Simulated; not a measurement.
# TiO2: the cost of one run

Computed with an electronic-structure code (DFT PBE+D3(BJ), scalar-relativistic, plane waves, PAW, unless a step's input says otherwise).

20 further runs of the same task are left out: 1 for a known fault of the program, 19 set aside as unsound or not needed. Runs told in other sessions of the task aren't counted.

## 1. The structure to begin with

It takes space group P-6m2 (No. 187, hexagonal). Conventional cell: a = 2.698 Å, b = 2.698 Å, c = 32.000 Å, α = 90.00°, β = 90.00°, γ = 120.00°. Around Ti (site symmetry -6m2) lie 6 O at 1.89 Å. O (site symmetry 3m) is surrounded by 3 Ti at 1.89 Å.

Coordinates:

```cif
data_structure
_symmetry_space_group_name_H-M 'P 1'
_symmetry_Int_Tables_number 1
_cell_length_a 2.6980
_cell_length_b 2.6980
_cell_length_c 32.0000
_cell_angle_alpha 90.000
_cell_angle_beta 90.000
_cell_angle_gamma 120.000
_cell_volume 201.73
loop_
_atom_site_label
_atom_site_type_symbol
_atom_site_fract_x
_atom_site_fract_y
_atom_site_fract_z
_atom_site_occupancy
Ti1 Ti 0.00000 0.00000 0.50000 1
O1 O 0.33333 0.66667 0.53339 1
O2 O 0.33333 0.66667 0.46661 1
```

This is the geometry of the first run shown, built on a cell relaxed beforehand with the same method.

## 2. What is varied

Atoms count from 1 in the order of the input.

The lattice constant and the thickness of a sheet are varied, nothing relaxed.

First coordinate, lattice constant a of the sheet (both vectors scaled alike): 7 values from 2.698 to 3.042 Å. Second coordinate, thickness: height of O2 above O3, all heights scaled alike: 7 values from 2.079 to 2.430 Å.

Nothing else is relaxed. Points are written as (first, second).

## 3. The run at (2.698 Å, 2.137 Å)

Along c the cell is not periodic, so the sheet has no images above or below.

input.yaml reads:

```yaml
crystal:
  lattice:
    - [2.698, 0.0, 0.0]
    - [-1.349, 2.3365365394, 0.0]
    - [0.0, 0.0, 32.0]
  atoms:
    - { symbol: Ti, position: [0.0, 0.0, 0.5] }
    - { symbol: O, position: [0.3333333333, 0.6666666667, 0.533390625] }
    - { symbol: O, position: [0.3333333333, 0.6666666667, 0.466609375] }
  periodic: [true, true, false]
basis:
  ecutwfc: 420
kpoints:
  mp_grid: { grid: [12, 12, 1] }
hamiltonian:
  xc: pbe
  pseudopotentials: { kind: paw, paw: { folder: soft_1 } }
  dispersion: d3bj
scf:
  occupations: { method: gaussian, width: 0.02 }
output:
  forces: true
  stress: true
  eigenvalues: true
```

On the command line:

```bash
dft run input.yaml --threads 1 --pin off --max-ram 3072MiB --backend cpu --events-out ev --progress --plain --runs-dir out
```

What time and memory should one allow on 1 thread of Arm Neoverse V1, shared host?

About 7.4 s, with a peak of 0.37 GiB.
